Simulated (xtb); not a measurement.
# SnSiH5Cl (SMILES [SiH3][SnH2][Cl]): levels of theory compared

We compute a comparison of 3 runs (GFN2-xTB, GFN0-xTB, GFN1-xTB) of SnSiH5Cl. 

The calculation is run with xtb 6.7.1.

## (1) The molecule

SnSiH5Cl has 8 atoms, charge 0, and is taken as a singlet. As SMILES, `[SiH3][SnH2][Cl]`. The Si1–H5 distance was set to 3.265 Å, away from the relaxed value. At this shape the atoms don't form one bonded unit as the SMILES string has it.

Bond lengths: Si1–Sn2 2.561 Å, Sn2–Cl3 2.346 Å, Si1–H4 1.487 Å, Si1–H6 1.484 Å, Sn2–H7 1.706 Å, Sn2–H8 1.706 Å. Angles: Si1–Sn2–Cl3 105.1°, Si1–Sn2–H7 115.2°, Si1–Sn2–H8 115.2°, Cl3–Sn2–H7 105.0°, Cl3–Sn2–H8 105.0°, Sn2–Si1–H4 109.6°, Sn2–Si1–H6 108.9°, H7–Sn2–H8 110.2°, H4–Si1–H6 109.7°.

## (2) Energy and forces at GFN2-xTB (run 1)

coord

```
$coord angs
    -1.3088300     0.6425740     1.2163420  Si
     0.1960700    -1.1905260     2.1827420  Sn
     2.3831700    -0.3752260     1.9429420  Cl
    -2.7317300     0.2248740     1.3197420  H
    -0.5265000     1.1092000    -1.9187000  H
    -1.0983300     1.8929740     1.9870420  H
     0.0115700    -1.4748260     3.8546420  H
     0.1795700    -2.6679260     1.3299420  H
$end
```

On the command line:

```bash
$ xtb --json --gfn 2 --grad -P 1 -- coord > xtb.out
```

Output:

```text
* xtb version 6.7.1
[...]
          :  # basis functions                  35          :
[...]
          :  # electrons                        20          :
[...]
          :  Hamiltonian                  GFN2-xTB          :
[...]
          :  net charge                          0          :
          :  unpaired electrons                  0          :
[...]
   *** convergence criteria satisfied after 26 iterations ***
[...]
         ::                     SUMMARY                     ::
         :::::::::::::::::::::::::::::::::::::::::::::::::::::
         :: total energy             -10.828762670586 Eh    ::
         :: gradient norm              0.036392204084 Eh/a0 ::
         :: HOMO-LUMO gap              0.695949536193 eV    ::
         ::.................................................::
         :: SCC energy               -10.853670994382 Eh    ::
         :: -> isotropic ES            0.023861519466 Eh    ::
         :: -> anisotropic ES         -0.002592982925 Eh    ::
         :: -> anisotropic XC          0.000332549905 Eh    ::
         :: -> dispersion             -0.005863504547 Eh    ::
         :: repulsion energy           0.024908323796 Eh    ::
         :: add. restraining           0.000000000000 Eh    ::
         :: total charge               0.000000000000 e     ::
         :::::::::::::::::::::::::::::::::::::::::::::::::::::
[...]
        10        2.0000           -0.3636137              -9.8944 (HOMO)
        11        0.0000           -0.3380380              -9.1985 (LUMO)
[...]
          | TOTAL ENERGY              -10.828762670586 Eh   |
          | GRADIENT NORM               0.036392204084 Eh/α |
          | HOMO-LUMO GAP               0.695949536193 eV   |
           -------------------------------------------------
[...]
```

Standard error:

```text
normal termination of xtb
```

It took 0.04 s on 1 thread of Arm Neoverse N1, shared host.

## (3) Energy and forces at GFN0-xTB (run 2)

coord

```
$coord
     -2.473330243694      1.214288874805      2.298553253880  si
      0.370518601255     -2.249768084246      4.124784580718  sn
      4.503538608424     -0.709074374839      3.671628256033  cl
     -5.162221546424      0.424950272549      2.493950935166  h
     -0.994940804615      2.096084217435     -3.625817515319  h
     -2.075542894460      3.577202421037      3.754965178129  h
      0.021864131262     -2.787017221477      7.284217688480  h
      0.339338120199     -5.041649460768      2.513226141637  h
$end
```

On the command line:

```bash
$ xtb coord --chrg 0 -u 0 --grad --gfn 0 -P 1 > xtb.out
```

Output:

```text
* xtb version 6.7.1
[...]
          :  # basis functions                  40          :
[...]
          :  # electrons                        20          :
[...]
 Zeroth order Hamiltonian       ...        0 min,  0.000 sec ( 14.133%)
[...]
         ::                     SUMMARY                     ::
         :::::::::::::::::::::::::::::::::::::::::::::::::::::
         :: total energy             -11.283440207463 Eh    ::
         :: gradient norm              0.041718080250 Eh/a0 ::
         :: HOMO-LUMO gap              2.755426975614 eV    ::
         ::.................................................::
         :: H0 energy                -11.264917582742 Eh    ::
         :: repulsion energy           0.038279283930 Eh    ::
         :: electrostat energy        -0.054769446256 Eh    ::
         :: -> Gsolv                   0.000000000000 Eh    ::
         ::    -> Gsasa                0.000000000000 Eh    ::
         ::    -> Gshift               0.000000000000 Eh    ::
         :: dispersion energy         -0.002032462395 Eh    ::
         :: short-range corr.          0.000000000000 Eh    ::
         :: add. restraining           0.000000000000 Eh    ::
         :: total charge               0.000000000000 e     ::
         :::::::::::::::::::::::::::::::::::::::::::::::::::::
[...]
        10        2.0000           -0.4255845             -11.5807 (HOMO)
        11                         -0.3243245              -8.8253 (LUMO)
[...]
          | TOTAL ENERGY              -11.283440207463 Eh   |
          | GRADIENT NORM               0.041718080250 Eh/α |
          | HOMO-LUMO GAP               2.755426975614 eV   |
           -------------------------------------------------
[...]
```

Standard error:

```text
normal termination of xtb
```

It took 0.03 s on 1 thread of Arm Neoverse N1, shared host.

## (4) Energy and gradient at GFN1-xTB (run 3)

mol.coord

```
$coord
     -2.473330243694      1.214288874805      2.298553253880  si
      0.370518601255     -2.249768084246      4.124784580718  sn
      4.503538608424     -0.709074374839      3.671628256033  cl
     -5.162221546424      0.424950272549      2.493950935166  h
     -0.994940804615      2.096084217435     -3.625817515319  h
     -2.075542894460      3.577202421037      3.754965178129  h
      0.021864131262     -2.787017221477      7.284217688480  h
      0.339338120199     -5.041649460768      2.513226141637  h
$end
```

On the command line:

```bash
$ xtb mol.coord --gfn 1 --grad | tee run.log
```

Output:

```text
* xtb version 6.7.1
[...]
          :  # basis functions                  40          :
[...]
          :  # electrons                        20          :
[...]
          :  Hamiltonian                  GFN1-xTB          :
[...]
          :  net charge                          0          :
          :  unpaired electrons                  0          :
[...]
   *** convergence criteria satisfied after 13 iterations ***
[...]
         ::                     SUMMARY                     ::
         :::::::::::::::::::::::::::::::::::::::::::::::::::::
         :: total energy             -11.148626746565 Eh    ::
         :: gradient norm              0.045974649299 Eh/a0 ::
         :: HOMO-LUMO gap              1.129255846635 eV    ::
         ::.................................................::
         :: SCC energy               -11.176106004556 Eh    ::
         :: -> electrostatic           0.011912792929 Eh    ::
         :: repulsion energy           0.030431090502 Eh    ::
         :: dispersion energy         -0.002951832512 Eh    ::
         :: halogen bond corr.         0.000000000000 Eh    ::
         :: add. restraining           0.000000000000 Eh    ::
         :: total charge              -0.000000000000 e     ::
         :::::::::::::::::::::::::::::::::::::::::::::::::::::
[...]
        10        2.0000           -0.3814559             -10.3799 (HOMO)
        11                         -0.3399565              -9.2507 (LUMO)
[...]
          | TOTAL ENERGY              -11.148626746565 Eh   |
          | GRADIENT NORM               0.045974649299 Eh/α |
          | HOMO-LUMO GAP               1.129255846635 eV   |
           -------------------------------------------------
[...]
```

Standard error:

```text
normal termination of xtb
```

Wall time 0.034 s (1 thread of Arm Neoverse N1, shared host).

## (5) Overview of the runs

| run | level | energy (Eh) | dipole moment (D) | HOMO energy (eV) | LUMO energy (eV) | wall time |
| --- | --- | --- | --- | --- | --- | --- |
| 1 | GFN2-xTB | -10.828763 | 5.07 | -9.89 | -9.20 | 0.04 s |
| 2 | GFN0-xTB | -11.283440 | 12.03 | -11.58 | -8.83 | 0.03 s |
| 3 | GFN1-xTB | -11.148627 | 5.37 | -10.38 | -9.25 | 0.034 s |

## (6) What came out

| quantity | value |
| --- | --- |
| run 3: total energy | -11.14863 Eh |
| run 3: dipole moment | 5.37 D |
| run 3: HOMO energy | -10.38 eV |
| run 3: LUMO energy | -9.25 eV |
| run 3: HOMO–LUMO gap | 1.13 eV |
| run 3: dispersion energy | -7.75 kJ/mol |
| run 3: largest force on an atom | 1.787 eV/Å |

What this shows: The dipole moment runs from 5.07 D (GFN2-xTB) to 12.03 D (GFN0-xTB). The HOMO–LUMO gap runs from 0.70 eV (GFN2-xTB) to 2.76 eV (GFN0-xTB). All runs together took 0.1 s, the longest 0.04 s.
